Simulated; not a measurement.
# GaIr: a trial structure relaxed

Aim: relax a trial structure of GaIr and see where it ends.

Computed with an electronic-structure code (DFT PBE, scalar-relativistic, plane waves, PAW, unless a step's input says otherwise).

## Step 1: The starting structure

The structure is tetragonal, space group P4/mmm (No. 123). Conventional cell: a = 2.972 Å, b = 2.972 Å, c = 4.571 Å, α = 90.00°, β = 90.00°, γ = 90.00°. Ga (site symmetry 4/mmm) has 2 Ir at 2.29 Å as nearest neighbours. Around Ir (site symmetry 4/mmm) lie 2 Ga at 2.29 Å.

As a file:

```xyz
2
Lattice="2.9723 0.0000 0.0000 0.0000 2.9723 0.0000 0.0000 0.0000 4.5707" Properties=species:S:1:pos:R:3 pbc="T T T"
Ga    1.4861    1.4861    0.0000
Ir    1.4861    1.4861    2.2854
```

The cell is invented: random cell by space group and Wyckoff sites (P4/mmm, No. 123). Its size is a rough estimate.

## Step 2: A first look at the guess

Input file input.yaml:

```yaml
crystal:
  lattice:
    - [2.97227467, 0.0, 0.0]
    - [0.0, 2.97227467, 0.0]
    - [0.0, 0.0, 4.57074333]
  atoms:
    - { symbol: Ga, position: [0.5, 0.5, 0.0] }
    - { symbol: Ir, position: [0.5, 0.5, 0.5] }
basis:
  ecutwfc: 420
kpoints:
  mp_grid: { grid: [6, 6, 4] }
hamiltonian:
  xc: pbe
scf:
  occupations: { method: gaussian, width: 0.1 }
  lower_state_search: "off"
output:
  forces: true
  stress: true
  eigenvalues: true
```

Command:

```console
$ dft run input.yaml --threads 1 --pin off --max-ram 2560MiB --backend cpu --events-out ev --progress --plain --runs-dir out
```

Standard output (excerpt; [...] marks lines left out):

```text
[...]
SCF converged after 8 iterations
Free energy (F): -15716.666957 eV
[...]
E sigma→0 (E₀):  -15716.659459 eV
Entropy (-TS):   -0.014996 eV (-7.498 meV/atom)
Fermi energy:    11.745676 eV
[...]
--- Forces (eV/Å), atoms counted from 1 ---
  atom   1  Ga     0.00000000    -0.00000000     0.00000000
  atom   2  Ir     0.00000000     0.00000000     0.00000000
[...]
--- Stress (GPa, compression-positive) ---
      -13.781153       0.000000       0.000000
        0.000000     -13.781153       0.000000
        0.000000       0.000000      26.137069
  P = ⅓ Tr σ = -0.4751 GPa (-4.751 kbar)
--- Band table (eV; the first three rows and the last of 30) ---
  k-point 0: bands = ["-79.2842", "-36.2623", "-36.0977", "-36.0977", "-2.8261", "-2.7090", "-2.4917", "-2.4917", "-2.4482", "2.5958", "7.9400", "8.8418", "11.3448", "11.4585", "11.4585", "12.5090", "14.9344", "19.4603", "19.4603"]
[...]
```

Wall time 1.4 s (1 thread of Arm Neoverse V1, shared host); peak memory 0.3 GiB.

Read-out: pressure -0.5 GPa, largest force 0.00 eV/Å, gap on this mesh none (metal). A guess like this is first relaxed loosely on the coarse mesh.

## Step 3: Coarse relaxation

input.yaml: that of step 2 with these lines changed.

```diff
@@ -21 +21,6 @@
   eigenvalues: true
+relax:
+  adjacent_minimum: "off"
+  f_tol: 0.04
+  max_steps: 70
+  cell: { stress_tol: 0.4 }
```

Command:

```console
$ dft run input.yaml --threads 1 --pin off --max-ram 2560MiB --backend cpu --events-out ev --progress --plain --runs-dir out
```

Standard output:

```text
Warning: RAYON_NUM_THREADS=1 ignored (pool sized by the plan → 1); use --threads N
Engine: dft, aarch64-unknown-linux-gnu
Pseudopotentials: kind: paw
Pseudopotential: Ga, paw, valence charge 13, recommended cutoff 420 eV (normal), Ga.paw
Pseudopotential: Ir, paw, valence charge 17, recommended cutoff 420 eV (normal), Ir.paw
Functional definition: PBE
  parameter kappa = 0.804
  parameter beta = 0.06672455060314922
  exchange = pbe_x(kappa = kappa, mu = beta*pi^2/3)
  correlation = pbe_c(beta = beta)
Crystal: 2 atoms, lattice volume = 40.380 Å³
Basis set: ecut = 420 eV, 763 PW (Γ), exchange–correlation on 40×40×64 points (8 copies of the dense FFT grid, shifted against one another)
Bands: 19, of which v1, the nominal top of the filled ones, is band 15 counted from 1 (14 counted from 0)
Symmetry: 16 space group operations
Space group: P4/mmm (ITA 123), of the structure as read, at distance tolerance 3.4e-5 Å
k-points: 30 of 144
Non-local potential: Ga, projectors of the file, l = 0: 2, l = 1: 2, l = 2: 3, l = 3: 1
Non-local potential: Ir, projectors of the file, l = 0: 3, l = 1: 2, l = 2: 2, l = 3: 1
PAW form: soft (Blöchl's): semilocal exchange-correlation on the pseudo side does not see the compensation charge
PAW one-centre angular grid: Ga, 590 points (default); XC on 64 Gauss nodes
PAW one-centre angular grid: Ir, 590 points (default); XC on 64 Gauss nodes
Initial density: superposition of atomic densities (neutral atoms: chi_scale 0, normalization atom), corrected by the library's trained network
Initial wavefunctions: pseudopotential atomic-orbital guess
Functional: x = pbe(κ = 0.804, μ = 0.2195149727645171), c = pbe(β = 0.06672455060314922)
SCF iter   1: F=—  HF=-15716.676780 eV  |F-HF|=—  |Δ(HF+E_count)|=         —  Δρ=1.85e-2  dr2=4.18e-2  ethr=1.77e-3  ⟨swp⟩=5.2  Hψ=2383  notcnv=0
preconditioner: auto → Kerker (q_TF=auto, 2.596 Å⁻¹)  [metal: Δε(μ)=0.080 eV  Ē_g=12.375 eV  σ=0.100 eV  W_gap=0.43  n_scr=14 (ndim 8)  ℏωp=27.4 eV  f_vac=0.001  D(μ)=2.85/eV (n_scr^D=36)]
SCF iter   2: F=—  HF=-15716.668123 eV  |F-HF|=—  |Δ(HF+E_count)|=   8.66e-3  Δρ=7.39e-3  dr2=6.83e-3  ethr=1.39e-4  ⟨swp⟩=1.0  Hψ=810  notcnv=0
SCF iter   3: F=—  HF=-15716.666952 eV  |F-HF|=—  |Δ(HF+E_count)|=   1.17e-3  Δρ=1.44e-3  dr2=5.72e-4  ethr=2.28e-5  ⟨swp⟩=1.8  Hψ=866  notcnv=0
SCF iter   4: F=—  HF=-15716.667044 eV  |F-HF|=—  |Δ(HF+E_count)|=   9.27e-5  Δρ=5.52e-4  dr2=1.21e-4  ethr=1.91e-6  ⟨swp⟩=2.0  Hψ=726  notcnv=0
SCF iter   5: F=—  HF=-15716.666993 eV  |F-HF|=—  |Δ(HF+E_count)|=   5.14e-5  Δρ=2.50e-4  dr2=4.84e-5  ethr=4.04e-7  ⟨swp⟩=2.0  Hψ=790  notcnv=0
SCF iter   6: F=—  HF=-15716.666956 eV  |F-HF|=—  |Δ(HF+E_count)|=   3.66e-5  Δρ=1.25e-4  dr2=6.08e-6  ethr=1.61e-7  ⟨swp⟩=2.7  Hψ=875  notcnv=0
SCF iter   7: F=—  HF=-15716.666957 eV  |F-HF|=—  |Δ(HF+E_count)|=   7.01e-7  Δρ=2.14e-5  dr2=3.03e-7  ethr=2.03e-8  ⟨swp⟩=2.0  Hψ=673  notcnv=0
SCF iter   8: F=-15716.666957 eV  HF=-15716.666957 eV  |F-HF|=1.31e-9  |Δ(HF+E_count)|=   6.12e-8  Δρ=3.35e-6  dr2=3.25e-9  ethr=3.33e-10  ⟨swp⟩=4.9  Hψ=2229  notcnv=0
SCF 1 converged in 8 iterations: F = -15716.666957 eV  dr2 = 3.25e-9
relax step   1: F+E_penalty+E_count = -15716.66695696 eV  Δ(F+E_penalty+E_count) = +0.000e0 eV  max|allowed force component| = 1.735e-29 eV/Å  Δτ_max = 0.0000 Å  P = -0.475 GPa  Ω = 40.380 Å³  (8 SCF iters, dr2 threshold 1.00e-7 eV, accepted)
Crystal: 2 atoms, lattice volume = 37.695 Å³
Basis set: ecut = 420 eV, 739 PW (Γ), exchange–correlation on 40×40×64 points (8 copies of the dense FFT grid, shifted against one another)
Initial density: handed on by an earlier stage of this run
Initial wavefunctions: those handed on with the density
iter 1 solved again at ethr=3.76e-4 eV; its pass at ethr=3.10e-3 eV (dr2=1.13e-1 eV) is discarded
SCF iter   1: F=—  HF=-15717.121006 eV  |F-HF|=—  |Δ(HF+E_count)|=         —  Δρ=1.22e-2  dr2=1.13e-1  ethr=3.76e-4  ⟨swp⟩=1.4  Hψ=3858  notcnv=0
preconditioner: auto → Kerker (q_TF=auto, 2.626 Å⁻¹)  [metal: Δε(μ)=0.061 eV  Ē_g=12.642 eV  σ=0.100 eV  W_gap=0.32  n_scr=14 (ndim 8)  ℏωp=28.4 eV  f_vac=0.000  D(μ)=4.44/eV (n_scr^D=58)]
SCF iter   2: F=—  HF=-15717.108303 eV  |F-HF|=—  |Δ(HF+E_count)|=   1.27e-2  Δρ=6.24e-3  dr2=4.09e-2  ethr=3.76e-4  ⟨swp⟩=1.0  Hψ=571  notcnv=0
SCF iter   3: F=—  HF=-15717.101971 eV  |F-HF|=—  |Δ(HF+E_count)|=   6.33e-3  Δρ=1.63e-3  dr2=2.17e-3  ethr=1.36e-4  ⟨swp⟩=1.2  Hψ=581  notcnv=0
SCF iter   4: F=—  HF=-15717.101651 eV  |F-HF|=—  |Δ(HF+E_count)|=   3.21e-4  Δρ=7.89e-4  dr2=2.55e-4  ethr=7.24e-6  ⟨swp⟩=2.0  Hψ=873  notcnv=0
SCF iter   5: F=—  HF=-15717.101478 eV  |F-HF|=—  |Δ(HF+E_count)|=   1.72e-4  Δρ=3.22e-4  dr2=8.65e-5  ethr=8.51e-7  ⟨swp⟩=2.2  Hψ=870  notcnv=0
SCF iter   6: F=—  HF=-15717.101425 eV  |F-HF|=—  |Δ(HF+E_count)|=   5.29e-5  Δρ=1.42e-4  dr2=5.15e-6  ethr=2.88e-7  ⟨swp⟩=2.4  Hψ=826  notcnv=0
SCF iter   7: F=—  HF=-15717.101428 eV  |F-HF|=—  |Δ(HF+E_count)|=   2.28e-6  Δρ=3.31e-5  dr2=4.71e-7  ethr=1.72e-8  ⟨swp⟩=2.0  Hψ=798  notcnv=0
SCF iter   8: F=-15717.101428 eV  HF=-15717.101428 eV  |F-HF|=2.56e-8  |Δ(HF+E_count)|=   1.70e-7  Δρ=9.92e-6  dr2=3.08e-8  ethr=6.67e-10  ⟨swp⟩=6.1  Hψ=2749  notcnv=0
SCF 2 converged in 8 iterations: F = -15717.101428 eV  dr2 = 3.08e-8
relax step   2: F+E_penalty+E_count = -15717.10142779 eV  Δ(F+E_penalty+E_count) = -4.345e-1 eV  max|allowed force component| = 0.000e0 eV/Å  Δτ_max = 0.0000 Å  P = -1.992 GPa  Ω = 37.695 Å³  energy of the carried Pulay correction = +1.040e-3 eV  (8 SCF iters, dr2 threshold 2.00e-7 eV, accepted)
Crystal: 2 atoms, lattice volume = 34.601 Å³
Basis set: ecut = 420 eV, 669 PW (Γ), exchange–correlation on 40×40×64 points (8 copies of the dense FFT grid, shifted against one another)
iter 1 solved again at ethr=5.00e-4 eV; its pass at ethr=3.10e-3 eV (dr2=1.50e-1 eV) is discarded
SCF iter   1: F=—  HF=-15717.267983 eV  |F-HF|=—  |Δ(HF+E_count)|=         —  Δρ=1.64e-2  dr2=1.52e-1  ethr=5.00e-4  ⟨swp⟩=1.6  Hψ=4038  notcnv=0
preconditioner: auto → none  [metal: Δε(μ)=0.005 eV  Ē_g=13.101 eV  σ=0.100 eV  W_gap=0.03  n_scr=8 (ndim 8)  ℏωp=29.6 eV  f_vac=0.000  D(μ)=5.34/eV (n_scr^D=84)]
SCF iter   2: F=—  HF=-15717.247324 eV  |F-HF|=—  |Δ(HF+E_count)|=   2.07e-2  Δρ=4.99e-3  dr2=2.41e-2  ethr=5.00e-4  ⟨swp⟩=2.4  Hψ=854  notcnv=0
SCF iter   3: F=—  HF=-15717.244846 eV  |F-HF|=—  |Δ(HF+E_count)|=   2.48e-3  Δρ=2.59e-3  dr2=1.60e-3  ethr=8.04e-5  ⟨swp⟩=1.6  Hψ=738  notcnv=0
SCF iter   4: F=—  HF=-15717.244592 eV  |F-HF|=—  |Δ(HF+E_count)|=   2.54e-4  Δρ=6.22e-4  dr2=7.20e-5  ethr=5.35e-6  ⟨swp⟩=2.1  Hψ=879  notcnv=0
SCF iter   5: F=—  HF=-15717.244613 eV  |F-HF|=—  |Δ(HF+E_count)|=   2.07e-5  Δρ=1.86e-4  dr2=9.70e-6  ethr=2.40e-7  ⟨swp⟩=2.1  Hψ=908  notcnv=0
SCF iter   6: F=—  HF=-15717.244616 eV  |F-HF|=—  |Δ(HF+E_count)|=   3.22e-6  Δρ=7.10e-5  dr2=1.78e-6  ethr=3.23e-8  ⟨swp⟩=2.0  Hψ=942  notcnv=0
SCF iter   7: F=-15717.244615 eV  HF=-15717.244615 eV  |F-HF|=1.77e-8  |Δ(HF+E_count)|=   9.67e-7  Δρ=1.94e-5  dr2=4.93e-8  ethr=6.67e-10  ⟨swp⟩=5.6  Hψ=3412  notcnv=0
SCF 3 converged in 7 iterations: F = -15717.244615 eV  dr2 = 4.93e-8
relax step   3: F+E_penalty+E_count = -15717.24461496 eV  Δ(F+E_penalty+E_count) = -1.432e-1 eV  max|allowed force component| = 9.466e-30 eV/Å  Δτ_max = 0.0000 Å  P = +4.579 GPa  Ω = 34.601 Å³  energy of the carried Pulay correction = +2.273e-3 eV  (7 SCF iters, dr2 threshold 2.00e-7 eV, accepted)
Crystal: 2 atoms, lattice volume = 35.330 Å³
Basis set: ecut = 420 eV, 701 PW (Γ), exchange–correlation on 40×40×64 points (8 copies of the dense FFT grid, shifted against one another)
iter 1 solved again at ethr=7.09e-5 eV; its pass at ethr=3.10e-3 eV (dr2=2.13e-2 eV) is discarded
SCF iter   1: F=—  HF=-15717.274854 eV  |F-HF|=—  |Δ(HF+E_count)|=         —  Δρ=5.29e-3  dr2=2.17e-2  ethr=7.09e-5  ⟨swp⟩=1.9  Hψ=3884  notcnv=0
preconditioner: auto → none  [metal: Δε(μ)=0.021 eV  Ē_g=12.914 eV  σ=0.100 eV  W_gap=0.12  n_scr=8 (ndim 8)  ℏωp=29.3 eV  f_vac=0.000  D(μ)=5.38/eV (n_scr^D=84)]
SCF iter   2: F=—  HF=-15717.271915 eV  |F-HF|=—  |Δ(HF+E_count)|=   2.94e-3  Δρ=1.87e-3  dr2=3.27e-3  ethr=7.09e-5  ⟨swp⟩=1.1  Hψ=586  notcnv=0
SCF iter   3: F=—  HF=-15717.271698 eV  |F-HF|=—  |Δ(HF+E_count)|=   2.18e-4  Δρ=6.68e-4  dr2=1.10e-4  ethr=1.09e-5  ⟨swp⟩=1.4  Hψ=593  notcnv=0
SCF iter   4: F=—  HF=-15717.271718 eV  |F-HF|=—  |Δ(HF+E_count)|=   2.01e-5  Δρ=2.40e-4  dr2=1.45e-5  ethr=3.67e-7  ⟨swp⟩=2.1  Hψ=971  notcnv=0
SCF iter   5: F=—  HF=-15717.271720 eV  |F-HF|=—  |Δ(HF+E_count)|=   2.67e-6  Δρ=7.28e-5  dr2=1.90e-6  ethr=4.84e-8  ⟨swp⟩=2.2  Hψ=916  notcnv=0
SCF iter   6: F=-15717.271721 eV  HF=-15717.271721 eV  |F-HF|=1.13e-7  |Δ(HF+E_count)|=   2.98e-7  Δρ=2.45e-5  dr2=1.42e-7  ethr=6.67e-10  ⟨swp⟩=5.6  Hψ=3355  notcnv=0
SCF 4 converged in 6 iterations: F = -15717.271721 eV  dr2 = 1.42e-7
relax step   4: F+E_penalty+E_count = -15717.27172053 eV  Δ(F+E_penalty+E_count) = -2.711e-2 eV  max|allowed force component| = 1.578e-30 eV/Å  Δτ_max = 0.0000 Å  P = +0.302 GPa  Ω = 35.330 Å³  energy of the carried Pulay correction = +2.049e-3 eV  (6 SCF iters, dr2 threshold 2.00e-7 eV, accepted)
Crystal: 2 atoms, lattice volume = 35.280 Å³
Basis set: ecut = 420 eV, 693 PW (Γ), exchange–correlation on 40×40×64 points (8 copies of the dense FFT grid, shifted against one another)
iter 1 solved again at ethr=5.20e-5 eV; its pass at ethr=3.10e-3 eV (dr2=1.56e-2 eV) is discarded
SCF iter   1: F=—  HF=-15717.275005 eV  |F-HF|=—  |Δ(HF+E_count)|=         —  Δρ=3.69e-3  dr2=1.51e-2  ethr=5.20e-5  ⟨swp⟩=2.0  Hψ=3698  notcnv=0
preconditioner: auto → none  [metal: Δε(μ)=0.020 eV  Ē_g=12.910 eV  σ=0.100 eV  W_gap=0.11  n_scr=8 (ndim 8)  ℏωp=29.3 eV  f_vac=0.000  D(μ)=5.53/eV (n_scr^D=84)]
SCF iter   2: F=—  HF=-15717.273533 eV  |F-HF|=—  |Δ(HF+E_count)|=   1.47e-3  Δρ=1.23e-3  dr2=1.61e-3  ethr=5.03e-5  ⟨swp⟩=1.2  Hψ=598  notcnv=0
SCF iter   3: F=—  HF=-15717.273401 eV  |F-HF|=—  |Δ(HF+E_count)|=   1.32e-4  Δρ=3.06e-4  dr2=4.15e-5  ethr=5.38e-6  ⟨swp⟩=1.9  Hψ=673  notcnv=0
SCF iter   4: F=—  HF=-15717.273428 eV  |F-HF|=—  |Δ(HF+E_count)|=   2.70e-5  Δρ=1.50e-4  dr2=4.34e-6  ethr=1.38e-7  ⟨swp⟩=2.1  Hψ=978  notcnv=0
SCF iter   5: F=—  HF=-15717.273426 eV  |F-HF|=—  |Δ(HF+E_count)|=   1.70e-6  Δρ=4.35e-5  dr2=2.99e-7  ethr=1.45e-8  ⟨swp⟩=3.0  Hψ=1120  notcnv=0
SCF iter   6: F=-15717.273426 eV  HF=-15717.273427 eV  |F-HF|=9.08e-8  |Δ(HF+E_count)|=   1.99e-7  Δρ=1.29e-5  dr2=9.83e-8  ethr=6.67e-10  ⟨swp⟩=7.0  Hψ=2929  notcnv=0
SCF 5 converged in 6 iterations: F = -15717.273426 eV  dr2 = 9.83e-8
relax step   5: F+E_penalty+E_count = -15717.27342643 eV  Δ(F+E_penalty+E_count) = -1.706e-3 eV  max|allowed force component| = 6.311e-30 eV/Å  Δτ_max = 0.0000 Å  P = +0.033 GPa  Ω = 35.280 Å³  energy of the carried Pulay correction = +2.087e-3 eV  (6 SCF iters, dr2 threshold 2.00e-7 eV, accepted)
Basis set: ecut = 420 eV, 693 PW (Γ), exchange–correlation on 36×36×72 points (8 copies of the dense FFT grid, shifted against one another)
Initial wavefunctions: pseudopotential atomic-orbital guess (no wavefunctions were taken with the density)
iter 1 solved again at ethr=5.81e-8 eV; its pass at ethr=3.10e-3 eV (dr2=1.74e-5 eV) is discarded
SCF iter   1: F=—  HF=-15717.271234 eV  |F-HF|=—  |Δ(HF+E_count)|=         —  Δρ=8.15e-4  dr2=1.35e-5  ethr=5.81e-8  ⟨swp⟩=3.0  Hψ=3941  notcnv=0
preconditioner: auto → none  [metal: Δε(μ)=0.018 eV  Ē_g=12.912 eV  σ=0.100 eV  W_gap=0.10  n_scr=8 (ndim 8)  ℏωp=29.3 eV  f_vac=0.000  D(μ)=5.26/eV (n_scr^D=76)]
SCF iter   2: F=—  HF=-15717.271532 eV  |F-HF|=—  |Δ(HF+E_count)|=   2.98e-4  Δρ=4.20e-4  dr2=5.47e-6  ethr=4.51e-8  ⟨swp⟩=2.0  Hψ=720  notcnv=0
SCF iter   3: F=—  HF=-15717.271644 eV  |F-HF|=—  |Δ(HF+E_count)|=   1.12e-4  Δρ=9.96e-5  dr2=1.22e-6  ethr=1.82e-8  ⟨swp⟩=2.0  Hψ=843  notcnv=0
SCF iter   4: F=—  HF=-15717.271646 eV  |F-HF|=—  |Δ(HF+E_count)|=   1.68e-6  Δρ=1.70e-5  dr2=1.83e-8  ethr=4.07e-9  ⟨swp⟩=2.1  Hψ=744  notcnv=0
SCF iter   5: F=—  HF=-15717.271646 eV  |F-HF|=—  |Δ(HF+E_count)|=   1.46e-7  Δρ=4.35e-6  dr2=2.27e-9  ethr=6.09e-11  ⟨swp⟩=2.1  Hψ=855  notcnv=0
SCF iter   6: F=-15717.271646 eV  HF=-15717.271646 eV  |F-HF|=3.24e-10  |Δ(HF+E_count)|=   3.97e-9  Δρ=1.57e-6  dr2=5.96e-10  ethr=4.27e-12  ⟨swp⟩=4.0  Hψ=1991  notcnv=0
SCF 6 converged in 6 iterations: F = -15717.271646 eV  dr2 = 5.96e-10
relax step   6: F+E_penalty+E_count = -15717.27164617 eV  Δ(F+E_penalty+E_count) = +1.780e-3 eV  max|allowed force component| = 1.262e-29 eV/Å  Δτ_max = 0.0000 Å  P = +0.045 GPa  Ω = 35.280 Å³  stress off target by 3.56e-1 GPa  SCF on the basis re-selected at this cell (its energy is not comparable with the rows above)  (6 SCF iters)
basis re-selected at this cell: Δ(F+E_penalty+E_count) = +1.780e-3 eV, ΔP = +0.012 GPa vs the last step (what re-selecting the basis moved, of the pressure what is left beyond the Pulay correction that the steps carried, after the strain that the cell walked since its last selection, with what the two solves' SCF thresholds leave and, on support functions, any second-order correction that the steps lacked; it is no measure of the basis error at this ecutwfc). The dense FFT grid was sized anew with the basis: this SCF ran on 18×18×36 points, the steps before it on 20×20×32, so part of this shift can come from that change (see relax.cell in the input reference). This SCF's stress stands 3.56e-1 GPa from its target on what of the cell is left free (relax.cell.stress_tol is 4.00e-1 GPa) and its largest allowed force component is 1.26e-29 eV/Å (relax.f_tol is 4.00e-2 eV/Å): within both
SCF converged after 6 iterations
Free energy (F): -15717.271646 eV
Harris-Foulkes:  -15717.271646 eV  (|F-HF|=3.24e-10)
Internal energy: -15717.245334 eV  (E = F + TS)
E sigma→0 (E₀):  -15717.258490 eV
Entropy (-TS):   -0.026312 eV (-13.156 meV/atom)
Fermi energy:    14.648679 eV
--- Per-component energies (eV) ---
  E_band       = -221.046316
  E_kinetic    = 737.739721
  E_local      = -3258.598269  (includes V_loc(G=0)·N_el)
  E_nonlocal   = 496.407682
  E_hartree    = 1399.127835
  E_xc         = -336.360216
  E_vxc        = -356.888782  (∫ρ·V_xc dr)
  E_paw        = -11209.303849  (= ΣΔE_a)
  E_vpaw       = -637.962089  (= ΣTr[D̂ρ^β])
  E_aug_tail   = -0.000061  (compensation charges beyond the density's cutoff)
  E_ewald      = -3546.258178
  E_smearing   = -0.026312  (= −TS)
  E_closure    = -0.000000  (closes the sum)
  Σ components = -15717.271646   (vs F -15717.271646, Δ=0.00e0)
--- Forces (eV/Å), atoms counted from 1 ---
  atom   1  Ga     0.00000000     0.00000000     0.00000000
  atom   2  Ir     0.00000000     0.00000000     0.00000000
  max |Σ_I F_I| component: 2.52e-29 eV/Å
--- Stress (GPa, compression-positive) ---
       -0.111146       0.000000       0.000000
        0.000000      -0.111146       0.000000
        0.000000       0.000000       0.356366
  P = ⅓ Tr σ = 0.0447 GPa (0.447 kbar)
--- Band table (eV; the first three rows and the last of 30) ---
  k-point 0: bands = ["-76.9577", "-33.9036", "-33.6026", "-33.6026", "-0.5463", "-0.3681", "0.0005", "0.0005", "0.0210", "4.1855", "8.9852", "10.0581", "12.2087", "14.5560", "14.5560", "15.3628", "16.0012", "24.7946", "24.7946"]
  k-point 1: bands = ["-76.9577", "-33.9045", "-33.6026", "-33.6026", "-0.5459", "-0.3370", "0.0040", "0.0040", "0.0210", "4.6080", "8.4428", "10.0577", "10.7709", "14.4887", "14.4887", "16.0009", "18.0020", "25.3300", "25.3300"]
  k-point 2: bands = ["-76.9577", "-33.9053", "-33.6027", "-33.6027", "-0.5456", "-0.3067", "0.0075", "0.0075", "0.0211", "5.3103", "7.4021", "10.0573", "10.2186", "14.4233", "14.4233", "16.0007", "21.1657", "23.8658", "26.0444"]
  k-point 29: bands = ["-76.9031", "-34.0373", "-34.0373", "-33.8091", "-0.4029", "-0.1794", "-0.1794", "-0.0165", "0.1722", "9.8998", "11.1297", "11.1297", "12.1855", "15.0249", "16.8884", "16.8884", "17.7081", "19.9311", "20.1594"]
--- Relaxed structure (5 steps of the walk, 5 accepted, 1 SCFs on fresh bases) ---
  F+E_penalty+E_count = -15717.27164617 eV   max|allowed force component| = 1.262e-29 eV/Å   (the final SCF, on the basis selected at the relaxed cell)
  cell:  # Å, volume = 35.2796 Å³
    - [2.6705405396567468, 4.014966579415403e-33, 0.0]
    - [4.014966579415403e-33, 2.6705405396567463, 0.0]
    - [0.0, 0.0, 4.946807449372425]
  atoms:
    - { symbol: Ga, position: [0.49999999999999994, 0.49999999999999994, 0.0] }
    - { symbol: Ir, position: [0.49999999999999994, 0.49999999999999994, 0.4999999999999999] }
```

Wall time 9.5 s (1 thread of Arm Neoverse V1, shared host); peak memory 0.31 GiB.

Relaxation path:

```csv
step,E - E(step 1) (eV/cell),largest force component (eV/Å),pressure (GPa),volume (Å³)
1,0.0000,0.0000,-0.48,40.38
2,-0.4345,0.0000,-1.99,37.70
3,-0.5777,0.0000,4.58,34.60
4,-0.6048,0.0000,0.30,35.33
5,-0.6065,0.0000,0.03,35.28
6,-0.6047,0.0000,0.04,35.28
```

Step 1 is the start. Step 6 repeats the geometry before it on a plane-wave basis chosen anew for that cell, so its energy need not be comparable with the rows above.

|  | before | after | change |
| --- | --- | --- | --- |
| a (Å) | 2.972 | 2.671 | -10.2 % |
| b (Å) | 2.972 | 2.671 | -10.2 % |
| c (Å) | 4.571 | 4.947 | +8.2 % |
| volume (Å³/atom) | 20.19 | 17.64 | -12.6 % |
| shortest distance (Å) | 2.285 | 2.473 | +8.2 % |
| space group (0.01 Å) | P4/mmm | P4/mmm | same |

The run keeps the 16 symmetry operations of the start, so it could not have lowered the symmetry.

[end of part 1 of 2]
